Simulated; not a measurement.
# ReS: a scan of the volume, part 2 of 2

Aim, for ReS: follow the energy without spin against volume.

DFT PBE, scalar-relativistic, plane waves, PAW. The steps go on from the part before.

## Step 9: V/V0 = 1.18, start: no spin polarisation

Contents of input.yaml:

```yaml
crystal:
  lattice:
    - [0.0, 2.6013323207, 2.6013323207]
    - [2.6013323207, 0.0, 2.6013323207]
    - [2.6013323207, 2.6013323207, 0.0]
  atoms:
    - { symbol: Re, position: [0.0, 0.0, 0.0] }
    - { symbol: S, position: [0.5, 0.5, 0.5] }
basis:
  ecutwfc: 420
kpoints:
  mp_grid: { grid: [14, 14, 14] }
hamiltonian:
  xc: pbe
scf:
  occupations: { method: gaussian, width: 0.1 }
  lower_state_search: "off"
output:
  forces: true
  stress: true
  eigenvalues: true
  write_density: true
  write_potential: true
  elf: true
  volumetric_format: npy
```

Command:

```sh
$ dft run input.yaml --threads 1 --pin off --max-ram 2560MiB --backend cpu --events-out ev --progress --plain --runs-dir out
```

What it wrote (excerpt; [...] marks lines left out):

```text
Warning: RAYON_NUM_THREADS=1 ignored (pool sized by the plan → 1); use --threads N
[...]
Pseudopotentials: kind: paw
Pseudopotential: Re, paw, valence charge 15, recommended cutoff 420 eV (normal), Re.paw
Pseudopotential: S, paw, valence charge 6, recommended cutoff 420 eV (normal), S.paw
Functional definition: PBE
[...]
Crystal: 2 atoms, lattice volume = 35.206 Å³
Basis set: ecut = 420 eV, 701 PW (Γ), exchange–correlation on 50×50×50 points (8 copies of the dense FFT grid, shifted against one another)
Bands: 15, of which v1, the nominal top of the filled ones, is band 11 counted from 1 (10 counted from 0)
Symmetry: 48 space group operations
Space group: Fm-3m (ITA 225), of the structure as read, at distance tolerance 3.3e-5 Å
k-points: 104 of 2744
[...]
SCF iter   1: F=—  HF=-11767.684896 eV  |F-HF|=—  |Δ(HF+E_count)|=         —  Δρ=5.50e-3  dr2=6.80e-3  ethr=1.77e-3  ⟨swp⟩=5.0  Hψ=8644  notcnv=0
[...]
SCF iter   6: F=-11767.684385 eV  HF=-11767.684385 eV  |F-HF|=1.60e-9  |Δ(HF+E_count)|=   8.05e-8  Δρ=4.11e-6  dr2=5.34e-9  ethr=4.76e-10  ⟨swp⟩=8.0  Hψ=8905  notcnv=0
[...]
SCF converged after 6 iterations
Free energy (F): -11767.684385 eV
[...]
E sigma→0 (E₀):  -11767.672811 eV
Entropy (-TS):   -0.023148 eV (-11.574 meV/atom)
Fermi energy:    14.467675 eV
[...]
--- Forces (eV/Å), atoms counted from 1 ---
  atom   1  Re    -0.00000000     0.00000000    -0.00000000
  atom   2  S      0.00000000    -0.00000000     0.00000000
[...]
--- Stress (GPa, compression-positive) ---
      -21.904491      -0.000000       0.000000
       -0.000000     -21.904491      -0.000000
        0.000000       0.000000     -21.904491
  P = ⅓ Tr σ = -21.9045 GPa (-219.045 kbar)
--- Band table (eV; the first three rows and the last of 104) ---
  k-point 0: bands = ["-65.6457", "-27.5324", "-27.5324", "-27.5324", "-1.1890", "11.6614", "11.6614", "11.6614", "12.3906", "12.3906", "12.3906", "12.6634", "12.6634", "15.6095", "23.6014"]
[...]
```

It took 6.5 s on 1 thread of Intel Xeon at 2.50GHz (Skylake/Cascade Lake), shared host; peak memory 0.36 GiB.

The maps below are laid out on this run's own conventional cell (a, b, c = 5.203, 5.203, 5.203 Å).

Density in a lattice plane of the grid's cell (edges 5.20 and 5.20 Å, at 0.000 of the third edge), which holds Re and S.

Values in e/Å³, 12 rows by 12 columns:
```
5.85 3.92 0.85 0.34 0.61 1.06 0.96 1.06 0.61 0.34 0.85 3.92
1.32 0.85 0.32 0.20 0.30 0.61 0.81 0.61 0.30 0.20 0.32 0.85
0.44 0.34 0.20 0.14 0.20 0.34 0.44 0.34 0.20 0.14 0.20 0.34
0.81 0.61 0.30 0.20 0.32 0.85 1.32 0.85 0.32 0.20 0.30 0.61
0.96 1.06 0.61 0.34 0.85 3.92 5.85 3.92 0.85 0.34 0.61 1.06
0.06 0.96 0.81 0.44 1.32 5.85 6.34 5.85 1.32 0.44 0.81 0.96
0.96 1.06 0.61 0.34 0.85 3.92 5.85 3.92 0.85 0.34 0.61 1.06
0.81 0.61 0.30 0.20 0.32 0.85 1.32 0.85 0.32 0.20 0.30 0.61
0.44 0.34 0.20 0.14 0.20 0.34 0.44 0.34 0.20 0.14 0.20 0.34
1.32 0.85 0.32 0.20 0.30 0.61 0.81 0.61 0.30 0.20 0.32 0.85
5.85 3.92 0.85 0.34 0.61 1.06 0.96 1.06 0.61 0.34 0.85 3.92
6.34 5.85 1.32 0.44 0.81 0.96 0.06 0.96 0.81 0.44 1.32 5.85
```
Columns run along the first of these edges and rows up along the second, over one cell in 12 and 12 even steps from the bottom left corner. Atoms in the plane (fractional): Re at (0.00, 0.00), Re at (0.50, 0.50), S at (0.00, 0.50), S at (0.50, 0.00).

ELF in the same plane.

Ten even steps from ' ' (0.01) to '@' (0.84):
```
**##%%##--::==##@@@@##--..--##@@@@##==::--##%%##
##%%##++--::--**%%@@@@%%##%%@@@@%%**--::--++##%%
++++==--::::::==**%%@@@@@@@@@@%%**==::::::--==++
::::::::::::::::==**##%%%%%%##**==::::::::::::::
====----::::..::::----======----::::..::::----==
%%%%##**==::::::::::::::::::::::::::::::==**##%%
@@@@@@%%**==::::::--==++++++==--::::::==**%%@@@@
##%%@@@@%%**--::--++##%%##%%##++--::--**%%@@@@%%
..--##@@@@##==::--##%%##**##%%##--::==##@@@@##--
    ++@@@@##==::==####++::++####==::==##@@@@++  
..--##@@@@##==::--##%%##**##%%##--::==##@@@@##--
##%%@@@@%%**--::--++##%%##%%##++--::--**%%@@@@%%
@@@@@@%%**==::::::--==++++++==--::::::==**%%@@@@
%%%%##**==::::::::::::::::::::::::::::::==**##%%
====----::::..::::----======----::::..::::----==
::::::::::::::::==**##%%%%%%##**==::::::::::::::
++++==--::::::==**%%@@@@@@@@@@%%**==::::::--==++
##%%##++--::--**%%@@@@%%##%%@@@@%%**--::--++##%%
**##%%##--::==##@@@@##--..--##@@@@##==::--##%%##
::++####==::==##@@@@++      ++@@@@##==::==####++
```
Columns run along the first of these edges and rows up along the second, over one cell in 24 and 20 even steps from the bottom left corner. Atoms in the plane (fractional): Re at (0.00, 0.00), Re at (0.50, 0.50), S at (0.00, 0.50), S at (0.50, 0.00).

Both are smooth fields of the valence electrons: close to the nuclei they are not physical.

Outside the cores ELF peaks at 0.84 in the shell around S, 0.8 Å from S.

This run gives -5883.8364 eV/atom at zero smearing, pressure -21.90 GPa and no gap on the mesh.

## Step 10: Summary: the volume

The cell is scaled evenly at fixed fractional positions; V0 is the volume of the base cell. Start: no spin polarisation.

```csv
V/V0,energy above the lowest (meV/atom),pressure (GPa)
0.80,566,75.1
0.86,241,42.9
0.92,69.0,20.2
0.96,15.7,8.9
1.00,0.00,0.0
1.04,14.0,-7.1
1.10,77.5,-15.0
1.18,218,-21.9
```

## Step 11: Results

The summary covers parts 1 to 2.

| quantity | value |
| --- | --- |
| lowest point, start “no spin polarisation” | V/V0 = 1.00 |

**Reading.** For the start “no spin polarisation” the lowest point lies at V/V0 = 1.00. The pressure passes through zero near V/V0 = 1.000, about 14.92 Å³/atom. The runs treat Re without spin-orbit coupling. Spin polarisation is off in the runs that give these values; a magnetic solution could lie lower.
